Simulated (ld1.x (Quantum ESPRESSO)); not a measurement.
# Ag: generating and testing a TM potential

Do these settings give a usable potential? It is generated, then checked for transferability, scattering, ghosts and hardness.

Method: ld1.x (Quantum ESPRESSO) 7.5, PBE, scalar-relativistic.

## 1. The atom and the settings

Typed settings, in words:

* element: silver (Ag, Z = 47)
* type: norm-conserving Troullier–Martins (Kleinman–Bylander form)
* frozen core: [Kr]
* valence charge: 11
* reference configuration: 4d9.5 5s0 5p0 (charge +1.5)
* partial waves: 5s (bound, empty): rc 1.75 bohr; 5p (bound, empty): rc 2.25 bohr; 4d (bound): rc 1.20 bohr
* local potential: the d channel
* core correction: not asked for

The nodes and maxima of the atom's own shells, from an earlier all-electron run, set the scale for the radii.

All-electron outer shells of the reference configuration (PBE, scalar-relativistic, ld1.x):

```
shell  level (eV)  outermost node (bohr)  outermost maximum (bohr)
   4s     -110.19                   0.44                      0.82
   4p      -73.66                   0.44                      0.87
   4d      -22.04                   0.43                      1.03
   5s      -15.88                   1.10                      2.28
   5p      -10.13                   1.23                      2.86
```

## 2. Generation

The input, Ag.in:

```
 &input
   title='Ag', zed=47., rel=1, dft='PBE', iswitch=3,
   config='[Kr] 4d9.5 5s0 5p0',
   nld=3, rlderiv=2.45, eminld=-4.0, emaxld=5.0, deld=0.02
 /
 &inputp
   pseudotype=2, tm=.true., lloc=2,
   nlcc=.false.,
   file_pseudopw='Ag.UPF', file_wfcaegen='ae.wfc', file_wfcncgen='nc.wfc', file_beta='beta', file_chi='chi'
 /
3
5S  1  0   0.00   0.00  1.75  1.75  0.0
5P  2  1   0.00   0.00  2.25  2.25  0.0
4D  3  2   9.50   0.00  1.20  1.20  0.0
 &test
   configts(1)='4d9.5 5s0 5p0'
 /
```

The run is started by

```bash
$ ld1.x < Ag.in > Ag.out
```

The output, Ag.out (without the banner and most projector matrices):

```text
     Program LD1 v.7.5
     --------------------------- All-electron run ----------------------------

     Ag
     scalar relativistic calculation

     atomic number is 47.00
     dft =PBE   lsd =0 sic =0 latt =0  beta=0.20 tr2=1.0E-14
     Exchange-correlation= PBE
                           (   1   4   3   4   0   0   0)
     mesh =1237 r(mesh) =  99.46963 a.u. xmin = -7.00 dx = 0.01250
     1 Ry =  13.60569312 eV, c = 137.03599908

     n l     nl                  e(Ry)          e(Ha)          e(eV)
     1 0     1S 1( 2.00)     -1862.8706      -931.4353    -25345.6460
     2 0     2S 1( 2.00)      -275.2279      -137.6140     -3744.6665
     2 1     2P 1( 6.00)      -246.9815      -123.4907     -3360.3545
     3 0     3S 1( 2.00)       -51.3662       -25.6831      -698.8724
     3 1     3P 1( 6.00)       -42.0889       -21.0444      -572.6480
     4 0     4S 1( 2.00)        -8.0985        -4.0492      -110.1857
     4 1     4P 1( 6.00)        -5.4138        -2.7069       -73.6581
     3 2     3D 1(10.00)       -27.4612       -13.7306      -373.6281
     4 2     4D 1( 9.50)        -1.6200        -0.8100       -22.0412
     5 0     5S 1( 0.00)        -1.1673        -0.5836       -15.8812
     5 1     5P 1( 0.00)        -0.7448        -0.3724       -10.1334

     final scf error:  6.4E-15 reached in  31 iterations

     Etot =  -10630.814555 Ry,   -5315.407278 Ha, -144639.600487 eV

     Ekin =   11044.444518 Ry,    5522.222259 Ha,  150267.322825 eV
     Encl =  -25647.184634 Ry,  -12823.592317 Ha, -348947.723594 eV
     Eh   =    4269.301800 Ry,    2134.650900 Ha,   58086.810146 eV
     Exc  =    -297.376240 Ry,    -148.688120 Ha,   -4046.009864 eV

     normalization and overlap integrals

     s(1S/1S) =  1.000000  <r> =   0.0311  <r2> =    0.0013  r(max) =   0.0202
     s(2S/2S) =  1.000000  <r> =   0.1349  <r2> =    0.0215  r(max) =   0.1136
     s(2P/2P) =  1.000000  <r> =   0.1177  <r2> =    0.0169  r(max) =   0.0907
     s(3S/3S) =  1.000000  <r> =   0.3685  <r2> =    0.1553  r(max) =   0.3328
     s(3P/3P) =  1.000000  <r> =   0.3676  <r2> =    0.1569  r(max) =   0.3246
     s(4S/4S) =  1.000000  <r> =   0.9114  <r2> =    0.9413  r(max) =   0.8186
     s(4P/4P) =  1.000000  <r> =   0.9987  <r2> =    1.1432  r(max) =   0.8714
     s(3D/3D) =  1.000000  <r> =   0.3458  <r2> =    0.1425  r(max) =   0.2725
     s(4D/4D) =  1.000000  <r> =   1.3454  <r2> =    2.1909  r(max) =   1.0252
     s(5S/5S) =  1.000000  <r> =   2.6623  <r2> =    8.0219  r(max) =   2.2815
     s(5P/5P) =  1.000000  <r> =   3.3297  <r2> =   12.5898  r(max) =   2.8572

     ------------------------ End of All-electron run ------------------------

     --------------------- Generating NC pseudopotential ---------------------

      Generating local pot.: lloc=2, matching radius rcloc =   1.2000

      Wfc   5S  rcut= 1.733  Using Troullier-Martins method

      Wfc   5P  rcut= 2.225  Using Troullier-Martins method

     ------------------- End of pseudopotential generation -------------------

     [... the all-electron block is printed once more ...]


     Computing logarithmic derivative in   2.44397
     Computing logarithmic derivative in   2.44397
     Computing the partial wave expansion
     R is outside the sphere for l=    0 j= 0.00
     R is outside the sphere for l=    1 j= 0.00
       no projector for channel:   2

     ---------------------- Testing the pseudopotential ----------------------

     Ag
     scalar relativistic calculation

     atomic number is 47.00   valence charge is 11.00
     dft =PBE   lsd =0 sic =0 latt =0  beta=0.20 tr2=1.0E-14
     mesh =1237 r(mesh) =  99.46963 xmin = -7.00 dx = 0.01250

     n l     nl             e AE (Ry)        e PS (Ry)    De AE-PS (Ry)
     3 2     4D   1( 9.50)       -1.61999       -1.61999       -0.00001
     1 0     5S   1( 0.00)       -1.16725       -1.16725       -0.00000
     2 1     5P   1( 0.00)       -0.74479       -0.74479       -0.00000

     eps = 3.4E-15  iter = 11

     Etot =  -10630.814555 Ry,   -5315.407278 Ha, -144639.600487 eV
     Etotps =   -72.944588 Ry,     -36.472294 Ha,    -992.461680 eV

     Ekin =      66.954623 Ry,      33.477311 Ha,     910.964047 eV
     Encl =    -189.900199 Ry,     -94.950100 Ha,   -2583.723832 eV
     Ehrt =      60.745685 Ry,      30.372842 Ha,     826.487146 eV
     Ecxc =     -10.744696 Ry,      -5.372348 Ha,    -146.189041 eV

     ---------------------- End of pseudopotential test ----------------------
```

It took 1.5 s on 1 thread of Neoverse-V1, shared host. This counts the later configuration tests of the new file too.

All-electron and pseudo partial waves u(r) = r·R(r), from the program's wave files:

| r (bohr) | 4d AE | 4d PS | 5p AE | 5p PS |
| --- | --- | --- | --- | --- |
| 0.113 | -0.2669 | 0.0076 | -0.0543 | 0.0026 |
| 0.225 | -0.4621 | 0.0561 | 0.1440 | 0.0101 |
| 0.338 | -0.2785 | 0.1681 | 0.1208 | 0.0224 |
| 0.450 | 0.0611 | 0.3338 | -0.0253 | 0.0384 |
| 0.563 | 0.3921 | 0.5234 | -0.1649 | 0.0578 |
| 0.675 | 0.6424 | 0.6944 | -0.2444 | 0.0792 |
| 0.788 | 0.8057 | 0.8217 | -0.2614 | 0.1024 |
| 0.900 | 0.8908 | 0.8943 | -0.2293 | 0.1263 |
| 1.013 | 0.9193 | 0.9197 | -0.1649 | 0.1514 |
| 1.125 | 0.9087 | 0.9087 | -0.0839 | 0.1773 |
| 1.238 | 0.8736 | 0.8736 | 0.0047 | 0.2053 |
| 1.350 | 0.8247 | 0.8247 | 0.0924 | 0.2357 |
| 1.463 | 0.7681 | 0.7681 | 0.1766 | 0.2700 |
| 1.575 | 0.7094 | 0.7094 | 0.2535 | 0.3080 |
| 1.688 | 0.6503 | 0.6503 | 0.3233 | 0.3503 |
| 1.800 | 0.5935 | 0.5935 | 0.3841 | 0.3948 |
| 1.913 | 0.5391 | 0.5391 | 0.4370 | 0.4399 |
| 2.025 | 0.4886 | 0.4886 | 0.4814 | 0.4818 |
| 2.138 | 0.4413 | 0.4413 | 0.5186 | 0.5186 |
| 2.250 | 0.3982 | 0.3982 | 0.5484 | 0.5484 |
| 2.363 | 0.3583 | 0.3583 | 0.5718 | 0.5718 |
| 2.475 | 0.3222 | 0.3222 | 0.5891 | 0.5891 |
| 2.588 | 0.2892 | 0.2892 | 0.6013 | 0.6013 |
| 2.700 | 0.2595 | 0.2595 | 0.6085 | 0.6085 |
| 2.813 | 0.2324 | 0.2324 | 0.6115 | 0.6115 |
| 2.925 | 0.2081 | 0.2081 | 0.6107 | 0.6107 |

## 3. Configuration tests

The input, Ag.test.in:

```
 &input
   title='Ag', zed=47., rel=1, dft='PBE', iswitch=2,
   config='[Kr] 4d9.5 5s0 5p0'
 /
 &test
   file_pseudo='Ag.UPF', nconf=8,
   configts(1)='4d9.5 5s0 5p0',
   configts(2)='4d10 5s1 5p0',
   configts(3)='4d10 5s0 5p0',
   configts(4)='4d9 5s0 5p0',
   configts(5)='4d10 5s0 5p1',
   configts(6)='4d9 5s1 5p0',
   configts(7)='4d8 5s0 5p0',
   configts(8)='4d9 5s1 5p1'
 /
```

The run is started by

```bash
$ ld1.x < Ag.test.in > Ag.test.out
```

Ag.test.out, the pseudopotential blocks, each with the warnings that came before it:

```text
     ---------------------- Testing the pseudopotential ----------------------

     Ag
     scalar relativistic calculation

     atomic number is 47.00   valence charge is 11.00
     dft =PBE   lsd =0 sic =0 latt =0  beta=0.20 tr2=1.0E-14
     mesh =1237 r(mesh) =  99.46963 xmin = -7.00 dx = 0.01250

     n l     nl             e AE (Ry)        e PS (Ry)    De AE-PS (Ry)
     3 2     4D   1( 9.50)       -1.61999       -1.61999       -0.00001
     1 0     5S   1( 0.00)       -1.16725       -1.16725       -0.00000
     2 1     5P   1( 0.00)       -0.74479       -0.74479       -0.00000

     eps = 2.9E-15  iter = 11

     Etot =  -10630.814555 Ry,   -5315.407278 Ha, -144639.600487 eV
     Etotps =   -72.944588 Ry,     -36.472294 Ha,    -992.461683 eV

     Ekin =      66.954622 Ry,      33.477311 Ha,     910.964045 eV
     Encl =    -189.900199 Ry,     -94.950100 Ha,   -2583.723833 eV
     Ehrt =      60.745685 Ry,      30.372842 Ha,     826.487146 eV
     Ecxc =     -10.744696 Ry,      -5.372348 Ha,    -146.189041 eV

     ---------------------- End of pseudopotential test ----------------------

     ---------------------- Testing the pseudopotential ----------------------

     Ag
     [...]
     n l     nl             e AE (Ry)        e PS (Ry)    De AE-PS (Ry)
     3 2     4D   1(10.00)       -0.54707       -0.54871        0.00164
     1 0     5S   1( 1.00)       -0.32373       -0.32724        0.00351
     2 1     5P   1( 0.00)       -0.05415       -0.05513        0.00098

     eps = 2.5E-15  iter = 20

     Etot =  -10632.075544 Ry,   -5316.037772 Ha, -144656.757108 eV
     Etotps =   -74.208843 Ry,     -37.104421 Ha,   -1009.662740 eV
     dEtot_ae =      -1.260988 Ry
     dEtot_ps =      -1.264254 Ry,   Delta E=       0.003266 Ry

     [...]
     ---------------------- End of pseudopotential test ----------------------

     ---------------------- Testing the pseudopotential ----------------------

     Ag
     [...]
     n l     nl             e AE (Ry)        e PS (Ry)    De AE-PS (Ry)
     3 2     4D   1(10.00)       -1.14941       -1.14880       -0.00061
     1 0     5S   1( 0.00)       -0.82952       -0.83187        0.00235
     2 1     5P   1( 0.00)       -0.46274       -0.46469        0.00195

     eps = 9.9E-15  iter = 11

     Etot =  -10631.505396 Ry,   -5315.752698 Ha, -144648.999851 eV
     Etotps =   -73.635259 Ry,     -36.817629 Ha,   -1001.858734 eV
     dEtot_ae =      -0.690840 Ry
     dEtot_ps =      -0.690671 Ry,   Delta E=      -0.000170 Ry

     [...]
     ---------------------- End of pseudopotential test ----------------------

     ---------------------- Testing the pseudopotential ----------------------

     Ag
     [...]
     n l     nl             e AE (Ry)        e PS (Ry)    De AE-PS (Ry)
     3 2     4D   1( 9.00)       -2.12347       -2.12574        0.00226
     1 0     5S   1( 0.00)       -1.52825       -1.52591       -0.00233
     2 1     5P   1( 0.00)       -1.05448       -1.05134       -0.00315

     eps = 2.2E-15  iter = 12

     Etot =  -10629.880051 Ry,   -5314.940025 Ha, -144626.885902 eV
     Etotps =   -72.009514 Ry,     -36.004757 Ha,    -979.739346 eV
     dEtot_ae =       0.934505 Ry
     dEtot_ps =       0.935074 Ry,   Delta E=      -0.000570 Ry

     [...]
     ---------------------- End of pseudopotential test ----------------------

     ---------------------- Testing the pseudopotential ----------------------

     Ag
     [...]
     n l     nl             e AE (Ry)        e PS (Ry)    De AE-PS (Ry)
     3 2     4D   1(10.00)       -0.69327       -0.69295       -0.00032
     1 0     5S   1( 0.00)       -0.42303       -0.42499        0.00196
     2 1     5P   1( 1.00)       -0.12424       -0.12491        0.00067

     eps = 1.1E-15  iter = 14

     Etot =  -10631.791410 Ry,   -5315.895705 Ha, -144652.891267 eV
     Etotps =   -73.922717 Ry,     -36.961358 Ha,   -1005.769801 eV
     dEtot_ae =      -0.976854 Ry
     dEtot_ps =      -0.978129 Ry,   Delta E=       0.001274 Ry

     [...]
     ---------------------- End of pseudopotential test ----------------------

     ---------------------- Testing the pseudopotential ----------------------

     Ag
     [...]
     n l     nl             e AE (Ry)        e PS (Ry)    De AE-PS (Ry)
     3 2     4D   1( 9.00)       -1.41433       -1.41986        0.00553  !
     1 0     5S   1( 1.00)       -0.93802       -0.94013        0.00211
     2 1     5P   1( 0.00)       -0.53653       -0.53671        0.00018

     eps = 1.0E-15  iter = 16

     Etot =  -10631.108892 Ry,   -5315.554446 Ha, -144643.605148 eV
     Etotps =   -73.238834 Ry,     -36.619417 Ha,    -996.465093 eV
     dEtot_ae =      -0.294337 Ry
     dEtot_ps =      -0.294245 Ry,   Delta E=      -0.000092 Ry

     [...]
     ---------------------- End of pseudopotential test ----------------------

     Warning: n=2, l=1 expected 0 nodes, found 1
     ---------------------- Testing the pseudopotential ----------------------

     Ag
     [...]
     n l     nl             e AE (Ry)        e PS (Ry)    De AE-PS (Ry)
     3 2     4D   1( 8.00)       -3.21492       -3.22761        0.01270  !
     1 0     5S   1( 0.00)       -2.31048       -2.30561       -0.00487
     2 1     5P   1( 0.00)       -1.74292       -1.74292        0.00000

     eps = 1.1E-15  iter = 10

     Etot =  -10627.219911 Ry,   -5313.609956 Ha, -144590.692866 eV
     Etotps =   -69.342268 Ry,     -34.671134 Ha,    -943.449619 eV
     dEtot_ae =       3.594644 Ry
     dEtot_ps =       3.602320 Ry,   Delta E=      -0.007676 Ry

     [...]
     ---------------------- End of pseudopotential test ----------------------

     ---------------------- Testing the pseudopotential ----------------------

     Ag
     [...]
     n l     nl             e AE (Ry)        e PS (Ry)    De AE-PS (Ry)
     3 2     4D   1( 9.00)       -0.92072       -0.92799        0.00727  !
     1 0     5S   1( 1.00)       -0.49606       -0.49844        0.00238
     2 1     5P   1( 1.00)       -0.15316       -0.15352        0.00036

     eps = 6.7E-15  iter = 15

     Etot =  -10631.445495 Ry,   -5315.722747 Ha, -144648.184856 eV
     Etotps =   -73.575909 Ry,     -36.787954 Ha,   -1001.051233 eV
     dEtot_ae =      -0.630939 Ry
     dEtot_ps =      -0.631320 Ry,   Delta E=       0.000381 Ry

     [...]
     ---------------------- End of pseudopotential test ----------------------
```

The tests as a table, with energies relative to 4d9.5 5s0 5p0. A star marks tests that logged a warning.

| valence configuration | charge | ΔE all-electron (eV) | error AE − PS (meV) |
| --- | --- | --- | --- |
| 4d10 5s1 5p0 | 0 | -17.157 | +44 |
| 4d10 5s0 5p0 | +1 | -9.399 | -2.3 |
| 4d9 5s0 5p0 | +2 | 12.715 | -7.8 |
| 4d10 5s0 5p1 | 0 | -13.291 | +17 |
| 4d9 5s1 5p0 | +1 | -4.005 | -1.3 |
| 4d8 5s0 5p0 * | +3 | 48.908 | -104 |
| 4d9 5s1 5p1 | 0 | -8.584 | +5.2 |

## 4. Does it scatter like the atom?

Taken from the files of the generation run. The phase is arctan(r·u′/u) with u = r·R, unwrapped, with energies in Ry. A pole is an energy at which the radial function vanishes at the test radius. The pseudo phase is shifted by a multiple of π to meet the all-electron one at the reference energy. Levels narrower than the energy grid can be missing from the poles. The last column is the largest difference on the grid between −1 and +1 Ry.

| channel | radius (bohr) | reference (Ry) | poles AE | poles PS | window around the reference with phases within 0.05 rad (Ry) | largest difference near zero (rad) |
| --- | --- | --- | --- | --- | --- | --- |
| s | 2.44 | -1.17 | 1.41 | 1.14 | below 1.8 | 0.020 |
| p | 2.44 | -0.74 | 2.81 | -3.73, 2.43 | -3.6 to 3.3 | 0.016 |
| d | 2.44 | -1.62 | -1.34 | -1.34 | the whole range | 0.002 |

Phases (rad) along the scan:

```csv
E (Ry),s AE,s PS,d AE,d PS
-4.00,1.289,1.286,1.335,1.335
-3.52,1.251,1.248,1.310,1.310
-3.04,1.196,1.193,1.272,1.272
-2.56,1.107,1.103,1.200,1.200
-2.08,0.938,0.934,0.959,0.959
-1.60,0.537,0.534,-1.222,-1.222
-1.12,-0.359,-0.359,-1.675,-1.675
-0.64,-1.035,-1.039,-1.791,-1.791
-0.16,-1.302,-1.311,-1.881,-1.882
0.32,-1.430,-1.443,-1.994,-1.995
0.80,-1.506,-1.526,-2.184,-2.185
1.28,-1.559,-1.589,-2.595,-2.600
1.76,-1.600,-1.648,-3.424,-3.434
2.24,-1.636,-1.723,-4.073,-4.079
2.72,-1.671,-1.862,-4.353,-4.356
3.20,-1.708,-2.465,-4.490,-4.492
3.68,-1.751,-4.239,-4.571,-4.573
4.16,-1.806,-4.547,-4.626,-4.627
4.64,-1.888,-4.645,-4.667,-4.668
```

## 5. Cutoff and ghost test in a Bessel basis

A separate test, outside the generator: the pseudo-atom's Hamiltonian at the reference potential is diagonalised in spherical Bessel functions j_l(qr) that vanish at 20 bohr, with q² up to the cutoff.

All-electron valence levels (Ry): 5s -1.1672, 5p -0.7448, 4d -1.6200. The lowest levels of each channel (Ry) by cutoff; the last column sums, over occupied levels, occupation times the distance from the level at 400 Ry. A positive value at high cutoff is not a bound level.

```
cutoff (Ry)     s #1     s #2     p #1     p #2     d #1     f #1  Σ f·Δε (mRy)
          8  -1.4298  -0.4426  -0.7434  -0.2650  -0.5904  -0.1488        9781.2
         18  -6.5082  -1.1470  -1.2837  -0.7422  -1.0294  -0.1489        5611.0
         35  -8.4678  -1.1648  -3.4013  -0.7447  -1.4744  -0.1490        1383.1
         50  -8.5888  -1.1665  -3.6807  -0.7448  -1.5958  -0.1490         229.4
         80  -8.6088  -1.1670  -3.7521  -0.7448  -1.6194  -0.1490           5.4
        100  -8.6095  -1.1670  -3.7523  -0.7448  -1.6199  -0.1490           0.6
        120  -8.6115  -1.1672  -3.7524  -0.7448  -1.6199  -0.1490           0.6
        400  -8.6122  -1.1672  -3.7527  -0.7448  -1.6200  -0.1490           0.0
```

The sum stays within 10 mRy from 80 Ry and within 1 mRy from 100 Ry. The sum leaves out empty levels, which can need more. Ghost test: ghost states, bound below the all-electron valence or empty levels of the same l: s at -117.2 eV, p at -51.1 eV.

## 6. What came out

| quantity | value |
| --- | --- |
| cutoffs for 10 and 1 mRy, occupied levels | 80 Ry and 100 Ry |
| bound ghosts | s at -117.18 eV, p at -51.06 eV |
| largest test error (AE − PS) | -104 meV, for 4d8 5s0 5p0 (this test logged a warning) |
| largest phase difference near zero energy, channels read | 0.020 rad |

In words: It has a bound ghost (s, p), a state that the atom doesn't have, and that rules the file out. By total energies transferability is fair for so large an energy: the largest error is 104 meV on 48.9 eV, for 4d8 5s0 5p0. That test lies far up in energy; among those under 40 eV, nearer to bonding, the largest error is 44 meV. By its cutoff, 80 Ry for the looser tolerance, it is hard. Near zero energy the phases of the channels with partial waves agree within 0.020 rad. The pseudo curves have a pole with no partner nearby in the atom's: p at -3.73 Ry. All of this concerns the isolated atom, not yet a solid.
